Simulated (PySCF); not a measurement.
# C4H10O3Si: runs on many settings, part 2 of 2

PySCF 2.14.0. Atoms count from 0.

## Step 5: Shielding tensors: PBE0/pcSseg-1

What the job is given:

```
{"job": {"kind": "nmr", "xc": "PBE0", "basis": "pcSseg-1", "pop": false, "scf": {"damp": 0.3}}, "charge": 0, "multiplicity": 1}
C      2.645396     1.176491    -0.179494
O      1.772815     0.164560     0.213691
Si     1.405964    -1.199238    -0.589945
O      0.021467    -1.763811     0.050513
C     -1.165458    -1.097042     0.293043
C     -1.397676     0.103151    -0.606566
C     -2.716756     0.802262    -0.408939
O     -0.580784     0.454611    -1.416959
H      2.211207     1.741783    -1.012314
H      3.614184     0.763418    -0.491489
H      2.793966     1.845995     0.674193
H      2.278939    -2.285530    -0.156645
H      1.430843    -1.049599    -2.039654
H     -1.998699    -1.805338     0.158766
H     -1.183449    -0.742005     1.337654
H     -2.897410     0.987525     0.647047
H     -3.517896     0.169821    -0.788703
H     -2.725412     1.739264    -0.960615
```

Level: GIAO PBE0/pcSseg-1 NMR shielding, non-relativistic, gas phase.

Standard output:

```text
damping 0.30 in the first 6 cycles
final grid: 144104 points
cycle   1  E = -672.8163654668  dE =  1.191e+00  |g| = 1.139e+00  |ddm| = 3.705e+00
cycle   2  E = -672.8317901833  dE = -1.542e-02  |g| = 1.115e+00  |ddm| = 1.654e+00
cycle   3  E = -672.8414904288  dE = -9.700e-03  |g| = 1.100e+00  |ddm| = 1.562e+00
cycle   4  E = -672.7878041249  dE =  5.369e-02  |g| = 1.197e+00  |ddm| = 1.659e+00
cycle   5  E = -672.7792265263  dE =  8.578e-03  |g| = 1.243e+00  |ddm| = 1.751e+00
cycle   6  E = -671.6810638418  dE =  1.098e+00  |g| = 2.564e+00  |ddm| = 3.936e+00
cycle   7  E = -670.4562946349  dE =  1.225e+00  |g| = 3.879e+00  |ddm| = 4.845e+00
cycle   8  E = -672.9643528661  dE = -2.508e+00  |g| = 6.561e-01  |ddm| = 1.964e+00
cycle   9  E = -673.0488507348  dE = -8.450e-02  |g| = 1.763e-01  |ddm| = 5.909e-01
cycle  10  E = -673.0539515186  dE = -5.101e-03  |g| = 6.029e-02  |ddm| = 1.488e-01
cycle  11  E = -673.0545028864  dE = -5.514e-04  |g| = 1.886e-02  |ddm| = 4.840e-02
cycle  12  E = -673.0545749936  dE = -7.211e-05  |g| = 2.324e-03  |ddm| = 1.676e-02
cycle  13  E = -673.0545763342  dE = -1.341e-06  |g| = 7.881e-04  |ddm| = 3.132e-03
cycle  14  E = -673.0545764311  dE = -9.684e-08  |g| = 4.484e-04  |ddm| = 1.074e-03
cycle  15  E = -673.0545764653  dE = -3.421e-08  |g| = 1.063e-04  |ddm| = 3.635e-04
cycle  16  E = -673.0545764673  dE = -2.038e-09  |g| = 2.415e-05  |ddm| = 1.150e-04
cycle  17  E = -673.0545764674  dE = -1.028e-10  |g| = 8.582e-06  |ddm| = 4.097e-05
converged SCF energy = -673.0545764674

GIAO shielding tensors (ppm)
atom      isotropic    diamagn.    paramagn.     s11        s22        s33       span
  0 C      135.742     240.835    -105.093    108.971    114.446    183.808     74.837
  1 O      327.581     402.759     -75.179    280.301    345.238    357.204     76.903
  2 Si     383.596     881.796    -498.199    351.849    376.158    422.782     70.933
  3 O      300.984     396.417     -95.433    250.909    304.272    347.771     96.863
  4 C      113.265     249.905    -136.641     86.808     96.405    156.581     69.774
  5 C      -28.658     254.064    -282.722   -113.373    -68.746     96.145    209.518
  6 C      160.247     252.527     -92.280    140.613    146.432    193.696     53.084
  7 O     -303.820     406.947    -710.767   -857.366   -409.012    354.919   1212.286
  8 H       27.720      29.744      -2.023     23.154     26.457     33.551     10.397
  9 H       27.958      26.922       1.035     23.599     25.581     34.693     11.094
 10 H       27.927      28.526      -0.600     23.722     25.706     34.352     10.629
 11 H       27.051      30.240      -3.189     23.268     25.000     32.887      9.619
 12 H       26.171      31.199      -5.028     23.276     24.576     30.662      7.387
 13 H       26.917      29.937      -3.020     22.062     26.614     32.076     10.013
 14 H       26.830      32.137      -5.307     22.546     25.720     32.226      9.680
 15 H       29.528      30.272      -0.744     26.320     29.327     32.937      6.617
 16 H       29.620      28.050       1.571     26.354     28.367     34.140      7.787
 17 H       29.628      29.291       0.337     26.092     28.144     34.648      8.556
```

Wall time 57 s (1 thread of Intel Xeon Platinum 8259CL at 2.50GHz, shared host); peak memory 0.88 GiB.

This run: δ C5 215.6, C4 73.7, C0 51.2, C6 26.7, H11 5.11, H13 4.84 ppm (means over like atoms).

## Step 6: NMR shieldings: HSE06/pcSseg-1

The job, as its differences from that of step 5:

```diff
@@ -1,2 +1,2 @@
-{"job": {"kind": "nmr", "xc": "PBE0", "basis": "pcSseg-1", "pop": false, "scf": {"damp": 0.3}}, "charge": 0, "multiplicity": 1}
+{"job": {"kind": "nmr", "xc": "HSE06", "basis": "pcSseg-1", "pop": false, "scf": {"level_shift": 0.2}}, "charge": 0, "multiplicity": 1}
 C      2.645396     1.176491    -0.179494
```

Level: GIAO HSE06/pcSseg-1 NMR shielding, non-relativistic, gas phase.

Standard output:

```text
final grid: 144104 points
cycle   1  E = -672.8302390291  dE =  1.197e+00  |g| = 1.198e+00  |ddm| = 3.653e+00
cycle   2  E = -672.6588439805  dE =  1.714e-01  |g| = 1.619e+00  |ddm| = 1.957e+00
cycle   3  E = -673.0838816840  dE = -4.250e-01  |g| = 3.180e-01  |ddm| = 8.211e-01
cycle   4  E = -673.1028483723  dE = -1.897e-02  |g| = 8.056e-02  |ddm| = 2.655e-01
cycle   5  E = -673.1042428479  dE = -1.394e-03  |g| = 1.497e-02  |ddm| = 9.542e-02
cycle   6  E = -673.1042797760  dE = -3.693e-05  |g| = 9.567e-03  |ddm| = 1.774e-02
cycle   7  E = -673.1042962212  dE = -1.645e-05  |g| = 3.206e-03  |ddm| = 6.952e-03
cycle   8  E = -673.1042981691  dE = -1.948e-06  |g| = 5.407e-04  |ddm| = 3.036e-03
cycle   9  E = -673.1042980681  dE =  1.010e-07  |g| = 1.897e-04  |ddm| = 9.400e-04
cycle  10  E = -673.1042982565  dE = -1.883e-07  |g| = 5.279e-05  |ddm| = 2.603e-04
cycle  11  E = -673.1042982565  dE =  3.183e-12  |g| = 2.479e-05  |ddm| = 9.959e-05
level shift removed, Fock matrix diagonalised once more
converged SCF energy = -673.1042982565

GIAO shielding tensors (ppm)
atom      isotropic    diamagn.    paramagn.     s11        s22        s33       span
  0 C      134.978     240.798    -105.820    108.170    113.655    183.110     74.940
  1 O      326.882     402.854     -75.972    279.425    344.591    356.630     77.205
  2 Si     381.843     881.747    -499.905    350.166    374.548    420.814     70.647
  3 O      300.073     396.518     -96.445    249.933    303.382    346.905     96.972
  4 C      112.461     249.977    -137.516     85.971     95.561    155.852     69.881
  5 C      -29.833     254.081    -283.914   -114.812    -69.940     95.252    210.064
  6 C      159.589     252.500     -92.912    139.955    145.711    193.100     53.145
  7 O     -304.899     407.045    -711.944   -858.523   -410.087    353.914   1212.437
  8 H       27.722      29.767      -2.046     23.162     26.458     33.545     10.382
  9 H       27.960      26.925       1.035     23.610     25.583     34.687     11.077
 10 H       27.929      28.540      -0.611     23.732     25.716     34.338     10.606
 11 H       27.054      30.241      -3.187     23.270     24.996     32.897      9.627
 12 H       26.168      31.213      -5.045     23.263     24.575     30.666      7.403
 13 H       26.921      29.928      -3.007     22.074     26.614     32.075     10.001
 14 H       26.832      32.174      -5.342     22.553     25.715     32.227      9.674
 15 H       29.534      30.299      -0.765     26.335     29.342     32.925      6.590
 16 H       29.625      28.045       1.580     26.369     28.385     34.122      7.753
 17 H       29.638      29.304       0.334     26.122     28.162     34.631      8.510
```

Run time: 79 s. Hardware: 1 thread of Intel Xeon Platinum 8259CL at 2.50GHz, shared host; peak memory 1.1 GiB.

This run: δ C5 216.1, C4 73.8, C0 51.3, C6 26.6, H11 5.11, H13 4.84 ppm (means over like atoms).

## Step 7: Comparing the runs: NMR shifts

Shifts (ppm) of some atoms, chosen among heavy atoms and hydrogens apart, means over like atoms, with basis size and wall time:

| run | C5 | C6 | H11 | H8 | O7 | O3 | O1 | functions | time |
| --- | --- | --- | --- | --- | --- | --- | --- | --- | --- |
| KT2/pcSseg-1 | 202.0 | 25.0 | 5.36 | 3.95 | 588.9 | 45.9 | 17.7 | 193 | 95 s |
| PBE0/pcSseg-1 | 215.6 | 26.7 | 5.11 | 3.85 | 639.9 | 35.1 | 8.5 | 193 | 57 s |
| HSE06/pcSseg-1 | 216.1 | 26.6 | 5.11 | 3.85 | 640.6 | 35.7 | 8.9 | 193 | 79 s |

## Step 8: What came out

This closing draws on all 2 parts.

```
                                                                  quantity                                            value
                                     13C shifts against TMS (KT2/pcSseg-1)                      202.0, 73.1, 52.0, 25.0 ppm
     1H shifts against TMS (KT2/pcSseg-1, means over atoms taken as alike)                       5.36, 4.94, 3.95, 2.06 ppm
                                     17O shifts against H2O (KT2/pcSseg-1)                            588.9, 45.9, 17.7 ppm
                                    29Si shifts against TMS (KT2/pcSseg-1)                                        -33.9 ppm
potential on the surface of density 0.002 e/bohr³, 1st and 99th percentile                               -1.29 V and 1.23 V
                                                  range of the shift of O7                               588.9 to 640.6 ppm
                                             property runs in this session  5, of which 1 failed and 1 gave unsound results
```

What this shows: Single values in the summary come from the first sound run of each kind (KT2/pcSseg-1), which need not be the best level. C5 (ketone carbonyl carbon) lies farthest downfield among carbon, at 202.0 ppm; the double bond to the heteroatom, with no lone-pair donor beside it, deshields it most. At KT2/pcSseg-1: Shielding is most anisotropic at O7 (span 1091 ppm, paramagnetic term -665 ppm). By nearest atom (KT2/pcSseg-1), the HOMO sits on O7 40 %; O3 12 % and the LUMO on C5 46 %; O7 31 %. Across the 3 runs the shift of O7 moves most, between 588.9 (KT2/pcSseg-1) and 640.6 ppm (HSE06/pcSseg-1). The geometry optimisation behind these runs did not converge, so the values belong to an unrelaxed structure.
